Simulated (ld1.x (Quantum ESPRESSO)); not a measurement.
# Holmium: generating and testing a PAW potential, part 2 of 2

Aim: build the potential from the settings below, then test how well it stands in for the atom: other configurations, scattering, ghost states and the plane-wave cutoff that it needs.

ld1.x (Quantum ESPRESSO) 7.5; PBEsol, scalar-relativistic. The steps go on from the part before.

## Step 3: Testing the new file in other configurations

Ho.test.in reads:

```
 &input
   title='Ho', zed=67., rel=1, dft='PBESOL', iswitch=2,
   config='[Xe] 4f11 5d0 6s2 6p0'
 /
 &test
   file_pseudo='Ho.UPF', nconf=8,
   configts(1)='4d10 4f11 5s2 5p6 5d0 6s2 6p0',
   configts(2)='4d10 4f11 5s2 5p6 5d0 6s1 6p0',
   configts(3)='4d10 4f11 5s2 5p6 5d0 6s0 6p0',
   configts(4)='4d10 4f10 5s2 5p6 5d0 6s0 6p0',
   configts(5)='4d10 4f11 5s1 5p6 5d0 6s2 6p0',
   configts(6)='4d10 4f11 5s2 5p6 5d0.5 6s1.5 6p0',
   configts(7)='4d10 4f11 5s2 5p5 5d0 6s2 6p0',
   configts(8)='4d10 4f11 5s2 5p6 5d0 6s0 6p2'
 /
```

Run with:

```sh
$ ld1.x < Ho.test.in > Ho.test.out
```

Ho.test.out, the pseudopotential blocks, each with the warnings that came before it:

```text
     Warning: n=4, l=2 expected 1 nodes, found 0
     ---------------------- Testing the pseudopotential ----------------------

     Ho
     scalar relativistic calculation

     atomic number is 67.00   valence charge is 31.00
     dft =SLA  PW   PSX  PSC   lsd =0 sic =0 latt =0  beta=0.20 tr2=1.0E-14
     mesh =1265 r(mesh) =  99.01857 xmin = -7.00 dx = 0.01250

     n l     nl             e AE (Ry)        e PS (Ry)    De AE-PS (Ry)
     3 2     4D   1(10.00)      -11.68851      -11.68870        0.00018
     4 3     4F   1(11.00)       -0.23422       -0.23439        0.00016
     1 0     5S   1( 2.00)       -3.70564       -3.70579        0.00015
     2 1     5P   1( 6.00)       -1.90334       -1.90347        0.00014
     4 2     5D   1( 0.00)       -0.07781       -0.07781        0.00000
     2 0     6S   1( 2.00)       -0.27972       -0.27978        0.00005
     3 1     6P   1( 0.00)       -0.08283       -0.08286        0.00004

     eps = 4.2E-15  iter = 14

     Etot =  -25224.498643 Ry,  -12612.249321 Ha, -343196.787714 eV
     Etotps = -1454.436236 Ry,    -727.218118 Ha,  -19788.613097 eV

     Ekin =    1428.404846 Ry,     714.202423 Ha,   19434.437991 eV
     Encl =   -3246.319651 Ry,   -1623.159825 Ha,  -44168.428949 eV
     Ehrt =     895.751009 Ry,     447.875504 Ha,   12187.313337 eV
     Ecxc =    -532.272440 Ry,    -266.136220 Ha,   -7241.935476 eV

     ---------------------- End of pseudopotential test ----------------------

     ---------------------- Testing the pseudopotential ----------------------

     Ho
     scalar relativistic calculation

     atomic number is 67.00   valence charge is 31.00
     dft =SLA  PW   PSX  PSC   lsd =0 sic =0 latt =0  beta=0.20 tr2=1.0E-14
     mesh =1265 r(mesh) =  99.01857 xmin = -7.00 dx = 0.01250

     n l     nl             e AE (Ry)        e PS (Ry)    De AE-PS (Ry)
     3 2     4D   1(10.00)      -12.16659      -12.16531       -0.00128
     4 3     4F   1(11.00)       -0.71335       -0.71317       -0.00018
     1 0     5S   1( 2.00)       -4.19017       -4.19215        0.00198
     2 1     5P   1( 6.00)       -2.38671       -2.38803        0.00131
     4 2     5D   1( 0.00)       -0.49837       -0.49837        0.00000
     2 0     6S   1( 1.00)       -0.65706       -0.65723        0.00018
     3 1     6P   1( 0.00)       -0.39781       -0.39773       -0.00008

     eps = 9.1E-15  iter = 17

     Etot =  -25224.033918 Ry,  -12612.016959 Ha, -343190.464806 eV
     Etotps = -1453.971211 Ry,    -726.985605 Ha,  -19782.286105 eV
     dEtot_ae =       0.464725 Ry
     dEtot_ps =       0.465025 Ry,   Delta E=      -0.000300 Ry

     Ekin =    1428.388914 Ry,     714.194457 Ha,   19434.221221 eV
     Encl =   -3231.545939 Ry,   -1615.772969 Ha,  -43967.422355 eV
     Ehrt =     881.180968 Ry,     440.590484 Ha,   11989.077833 eV
     Ecxc =    -531.995154 Ry,    -265.997577 Ha,   -7238.162804 eV

     ---------------------- End of pseudopotential test ----------------------

     ---------------------- Testing the pseudopotential ----------------------

     Ho
     scalar relativistic calculation

     atomic number is 67.00   valence charge is 31.00
     dft =SLA  PW   PSX  PSC   lsd =0 sic =0 latt =0  beta=0.20 tr2=1.0E-14
     mesh =1265 r(mesh) =  99.01857 xmin = -7.00 dx = 0.01250

     n l     nl             e AE (Ry)        e PS (Ry)    De AE-PS (Ry)
     3 2     4D   1(10.00)      -12.72443      -12.71924       -0.00518  !
     4 3     4F   1(11.00)       -1.27202       -1.26943       -0.00258
     1 0     5S   1( 2.00)       -4.75600       -4.75878        0.00278
     2 1     5P   1( 6.00)       -2.94826       -2.94962        0.00136
     4 2     5D   1( 0.00)       -0.98869       -0.98869        0.00000
     2 0     6S   1( 0.00)       -1.06666       -1.06483       -0.00183
     3 1     6P   1( 0.00)       -0.73905       -0.73666       -0.00239

     eps = 7.9E-15  iter = 21

     Etot =  -25223.174249 Ry,  -12611.587125 Ha, -343178.768425 eV
     Etotps = -1453.111630 Ry,    -726.555815 Ha,  -19770.590908 eV
     dEtot_ae =       1.324393 Ry
     dEtot_ps =       1.324606 Ry,   Delta E=      -0.000213 Ry

     Ekin =    1428.260237 Ry,     714.130118 Ha,   19432.470484 eV
     Encl =   -3214.370944 Ry,   -1607.185472 Ha,  -43733.744649 eV
     Ehrt =     864.728465 Ry,     432.364232 Ha,   11765.230124 eV
     Ecxc =    -531.729387 Ry,    -265.864694 Ha,   -7234.546867 eV

     ---------------------- End of pseudopotential test ----------------------

     Warning: n=1, l=0 expected 0 nodes, found 1
     Warning: n=3, l=2 expected 0 nodes, found 1
     ---------------------- Testing the pseudopotential ----------------------

     Ho
     scalar relativistic calculation

     atomic number is 67.00   valence charge is 31.00
     dft =SLA  PW   PSX  PSC   lsd =0 sic =0 latt =0  beta=0.20 tr2=1.0E-14
     mesh =1265 r(mesh) =  99.01857 xmin = -7.00 dx = 0.01250

     n l     nl             e AE (Ry)        e PS (Ry)    De AE-PS (Ry)
     3 2     4D   1(10.00)      -14.11035      -14.15986        0.04951  !
     4 3     4F   1(10.00)       -2.58273       -2.61585        0.03312  !
     1 0     5S   1( 2.00)       -5.89423       -5.88997       -0.00426
     2 1     5P   1( 6.00)       -4.00925       -4.00872       -0.00053
     4 2     5D   1( 0.00)       -1.82868       -1.82868        0.00000
     2 0     6S   1( 0.00)       -1.70456       -1.69778       -0.00678  !
     3 1     6P   1( 0.00)       -1.27998       -1.27417       -0.00581  !

     eps = 5.1E-15  iter = 27

     Etot =  -25221.263076 Ry,  -12610.631538 Ha, -343152.765586 eV
     Etotps = -1451.187841 Ry,    -725.593921 Ha,  -19744.416430 eV
     dEtot_ae =       3.235567 Ry
     dEtot_ps =       3.248395 Ry,   Delta E=      -0.012828 Ry

     Ekin =    1418.136734 Ry,     709.068367 Ha,   19294.733211 eV
     Encl =   -3166.395908 Ry,   -1583.197954 Ha,  -43081.011036 eV
     Ehrt =     827.155859 Ry,     413.577929 Ha,   11254.028781 eV
     Ecxc =    -530.084526 Ry,    -265.042263 Ha,   -7212.167386 eV

     ---------------------- End of pseudopotential test ----------------------

     ---------------------- Testing the pseudopotential ----------------------

     Ho
     scalar relativistic calculation

     atomic number is 67.00   valence charge is 31.00
     dft =SLA  PW   PSX  PSC   lsd =0 sic =0 latt =0  beta=0.20 tr2=1.0E-14
     mesh =1265 r(mesh) =  99.01857 xmin = -7.00 dx = 0.01250

     n l     nl             e AE (Ry)        e PS (Ry)    De AE-PS (Ry)
     3 2     4D   1(10.00)      -12.62721      -12.61793       -0.00928  !
     4 3     4F   1(11.00)       -1.15781       -1.15248       -0.00533  !
     1 0     5S   1( 1.00)       -4.60934       -4.60964        0.00030
     2 1     5P   1( 6.00)       -2.75877       -2.75972        0.00095
     4 2     5D   1( 0.00)       -0.71409       -0.71409        0.00000
     2 0     6S   1( 2.00)       -0.78001       -0.78296        0.00295
     3 1     6P   1( 0.00)       -0.47409       -0.47372       -0.00037

     eps = 4.6E-15  iter = 25

     Etot =  -25220.356650 Ry,  -12610.178325 Ha, -343140.433028 eV
     Etotps = -1450.291199 Ry,    -725.145599 Ha,  -19732.216990 eV
     dEtot_ae =       4.141993 Ry
     dEtot_ps =       4.145037 Ry,   Delta E=      -0.003044 Ry

     Ekin =    1424.403042 Ry,     712.201521 Ha,   19379.990674 eV
     Encl =   -3211.876058 Ry,   -1605.938029 Ha,  -43699.799997 eV
     Ehrt =     868.567844 Ry,     434.283922 Ha,   11817.467549 eV
     Ecxc =    -531.386027 Ry,    -265.693014 Ha,   -7229.875215 eV

     ---------------------- End of pseudopotential test ----------------------

     BEWARE! Errors in PS-KS equations
     ---------------------- Testing the pseudopotential ----------------------

     Ho
     scalar relativistic calculation

     atomic number is 67.00   valence charge is 31.00
     dft =SLA  PW   PSX  PSC   lsd =0 sic =0 latt =0  beta=0.20 tr2=1.0E-14
     mesh =1265 r(mesh) =  99.01857 xmin = -7.00 dx = 0.01250

     n l     nl             e AE (Ry)        e PS (Ry)    De AE-PS (Ry)
     3 2     4D   1(10.00)      -11.66153      -11.91588        0.25435  !
     4 3     4F   1(11.00)       -0.20643       -0.46260        0.25617  !
     1 0     5S   1( 2.00)       -3.67472       -3.93741        0.26269  !
     2 1     5P   1( 6.00)       -1.87487       -2.13448        0.25961  !
     4 2     5D   1( 0.50)       -0.06616       -0.06616        0.00000
     2 0     6S   1( 1.50)       -0.27198       -0.46330        0.19132  !
     3 1     6P   1( 0.00)       -0.08196       -0.04923       -0.03273  !

     eps = 8.2E-15  iter = 31

     Etot =  -25224.396686 Ry,  -12612.198343 Ha, -343195.400517 eV
     Etotps = -1454.284088 Ry,    -727.142044 Ha,  -19786.543020 eV
     dEtot_ae =       0.101957 Ry
     dEtot_ps =       0.152148 Ry,   Delta E=      -0.050191 Ry

     Ekin =    1428.381054 Ry,     714.190527 Ha,   19434.114280 eV
     Encl =   -3239.282257 Ry,   -1619.641128 Ha,  -44072.680321 eV
     Ehrt =     888.753071 Ry,     444.376535 Ha,   12092.101544 eV
     Ecxc =    -532.135956 Ry,    -266.067978 Ha,   -7240.078522 eV

     ---------------------- End of pseudopotential test ----------------------

     ---------------------- Testing the pseudopotential ----------------------

     Ho
     scalar relativistic calculation

     atomic number is 67.00   valence charge is 31.00
     dft =SLA  PW   PSX  PSC   lsd =0 sic =0 latt =0  beta=0.20 tr2=1.0E-14
     mesh =1265 r(mesh) =  99.01857 xmin = -7.00 dx = 0.01250

     n l     nl             e AE (Ry)        e PS (Ry)    De AE-PS (Ry)
     3 2     4D   1(10.00)      -12.54911      -12.54866       -0.00045
     4 3     4F   1(11.00)       -1.08822       -1.08869        0.00046
     1 0     5S   1( 2.00)       -4.55794       -4.55891        0.00097
     2 1     5P   1( 5.00)       -2.71805       -2.71953        0.00148
     4 2     5D   1( 0.00)       -0.69819       -0.69819        0.00000
     2 0     6S   1( 2.00)       -0.77663       -0.77868        0.00205
     3 1     6P   1( 0.00)       -0.47314       -0.47295       -0.00019

     eps = 5.5E-15  iter = 20

     Etot =  -25222.201242 Ry,  -12611.100621 Ha, -343165.529990 eV
     Etotps = -1452.135856 Ry,    -726.067928 Ha,  -19757.314825 eV
     dEtot_ae =       2.297400 Ry
     dEtot_ps =       2.300381 Ry,   Delta E=      -0.002980 Ry

     Ekin =    1425.741631 Ry,     712.870815 Ha,   19398.203102 eV
     Encl =   -3216.707702 Ry,   -1608.353851 Ha,  -43765.537861 eV
     Ehrt =     870.303385 Ry,     435.151693 Ha,   11841.080781 eV
     Ecxc =    -531.473169 Ry,    -265.736585 Ha,   -7231.060846 eV

     ---------------------- End of pseudopotential test ----------------------

     ---------------------- Testing the pseudopotential ----------------------

     Ho
     scalar relativistic calculation

     atomic number is 67.00   valence charge is 31.00
     dft =SLA  PW   PSX  PSC   lsd =0 sic =0 latt =0  beta=0.20 tr2=1.0E-14
     mesh =1265 r(mesh) =  99.01857 xmin = -7.00 dx = 0.01250

     n l     nl             e AE (Ry)        e PS (Ry)    De AE-PS (Ry)
     3 2     4D   1(10.00)      -11.89474      -11.88944       -0.00530  !
     4 3     4F   1(11.00)       -0.44190       -0.43987       -0.00203
     1 0     5S   1( 2.00)       -3.92152       -3.92570        0.00418
     2 1     5P   1( 6.00)       -2.11642       -2.11927        0.00285
     4 2     5D   1( 0.00)       -0.22350       -0.22350        0.00000
     2 0     6S   1( 0.00)       -0.38829       -0.38880        0.00051
     3 1     6P   1( 2.00)       -0.16917       -0.16929        0.00012

     eps = 9.2E-15  iter = 30

     Etot =  -25224.082857 Ry,  -12612.041429 Ha, -343191.130664 eV
     Etotps = -1454.019875 Ry,    -727.009938 Ha,  -19782.948217 eV
     dEtot_ae =       0.415786 Ry
     dEtot_ps =       0.416361 Ry,   Delta E=      -0.000575 Ry

     Ekin =    1429.370734 Ry,     714.685367 Ha,   19447.579569 eV
     Encl =   -3240.728124 Ry,   -1620.364062 Ha,  -44092.352355 eV
     Ehrt =     889.503881 Ry,     444.751940 Ha,   12102.316833 eV
     Ecxc =    -532.166366 Ry,    -266.083183 Ha,   -7240.492264 eV

     ---------------------- End of pseudopotential test ----------------------
```

1 test gave no usable energy difference (4d10 4f11 5s2 5p6 5d0.5 6s1.5 6p0).

Excitation and ionisation energies from 4d10 4f11 5s2 5p6 5d0 6s2 6p0, with the error of the potential. A star marks tests that logged a warning.

```tsv
valence configuration	charge	ΔE all-electron (eV)	error AE − PS (meV)
4d10 4f11 5s2 5p6 5d0 6s1 6p0	+1	6.323	-4.1
4d10 4f11 5s2 5p6 5d0 6s0 6p0	+2	18.019	-2.9
4d10 4f10 5s2 5p6 5d0 6s0 6p0 *	+3	44.022	-175
4d10 4f11 5s1 5p6 5d0 6s2 6p0	+1	56.355	-41
4d10 4f11 5s2 5p5 5d0 6s2 6p0	+1	31.258	-41
4d10 4f11 5s2 5p6 5d0 6s0 6p2	0	5.657	-7.8
```

## Step 4: Scattering by logarithmic derivatives

Taken from the files of the generation run. The phase is arctan(r·u′/u) with u = r·R, unwrapped, with energies in Ry. A pole is an energy at which the radial function vanishes at the test radius. The pseudo phase is shifted by a multiple of π to meet the all-electron one at the reference energy. Levels narrower than the energy grid can be missing from the poles. Left out: s, p, where the overlap operator is not positive , so their phases aren't trusted. The last column is the largest difference on the grid between −1 and +1 Ry.

```tsv
channel	radius (bohr)	reference (Ry)	poles AE	poles PS	window around the reference with phases within 0.05 rad (Ry)	largest difference near zero (rad)
d	2.49	-0.08	-11.70, 1.39	-11.70, 1.38	below 4.2	0.000
f	2.49	-0.23	-0.17, 4.98	-0.17, 4.98	the whole range	0.000
```

Phases (rad) along the scan:

| E (Ry) | d AE | d PS | f AE | f PS |
| --- | --- | --- | --- | --- |
| -14.00 | 1.463 | 1.463 | 1.467 | 1.467 |
| -13.04 | 1.459 | 1.459 | 1.463 | 1.463 |
| -12.08 | 1.454 | 1.454 | 1.460 | 1.460 |
| -11.12 | -1.692 | -1.692 | 1.455 | 1.455 |
| -10.16 | -1.698 | -1.698 | 1.450 | 1.450 |
| -9.20 | -1.705 | -1.705 | 1.445 | 1.445 |
| -8.24 | -1.712 | -1.712 | 1.438 | 1.438 |
| -7.28 | -1.722 | -1.722 | 1.431 | 1.431 |
| -6.32 | -1.734 | -1.734 | 1.422 | 1.422 |
| -5.36 | -1.749 | -1.749 | 1.411 | 1.411 |
| -4.40 | -1.769 | -1.769 | 1.397 | 1.397 |
| -3.44 | -1.798 | -1.798 | 1.379 | 1.379 |
| -2.48 | -1.847 | -1.847 | 1.353 | 1.353 |
| -1.52 | -1.948 | -1.948 | 1.312 | 1.312 |
| -0.56 | -2.356 | -2.356 | 1.183 | 1.183 |
| 0.40 | -4.316 | -4.316 | -1.900 | -1.900 |
| 1.36 | -4.708 | -4.708 | -2.181 | -2.180 |
| 2.32 | -4.847 | -4.849 | -3.412 | -3.412 |
| 3.28 | -4.997 | -5.003 | -4.408 | -4.408 |
| 4.24 | -5.404 | -5.449 | -4.629 | -4.629 |

## Step 5: Cutoff and ghost test in a Bessel basis

This step uses the generator's waves and projectors in a separate script. Basis: spherical Bessel functions vanishing at 20 bohr, q² up to the cutoff; potential fixed at the reference.

No cutoffs are read. The overlap operator is not positive in s, p (lowest eigenvalue -0.271), so the test is not defined there. The ghost test is not conclusive.

## Step 6: What came out

The summary covers parts 1 to 2.

| quantity | value |
| --- | --- |
| cutoffs | not determined |
| bound ghosts | not determined |
| largest test error (AE − PS) | -175 meV, for 4d10 4f10 5s2 5p6 5d0 6s0 6p0 (one of 3 tests with a warning) (1 test unsolved) |
| largest phase difference near zero energy, channels read | 0.000 rad |
| lowest eigenvalue of the overlap (Bessel basis) | -0.271 (p) |

**Reading.** The overlap operator is not positive definite in s, p, so a plane-wave run would break down once the basis is large enough. The worst unpolarised test, 4d10 4f10 5s2 5p6 5d0 6s0 6p0, is off by 175 meV on 44.0 eV; by total energies transferability rates as poor. Of the tests 1 gave no usable energy difference, which is a warning in itself. No cutoffs are read. Ghosts could not be judged. Near zero energy the phases of the channels with partial waves that could be evaluated agree within 0.001 rad. These are tests on the free atom; a crystal test is still owed.

Run time: the calculation behind this took 3.4 s of wall time on one thread of Arm Neoverse V1. The machine was shared with other jobs.
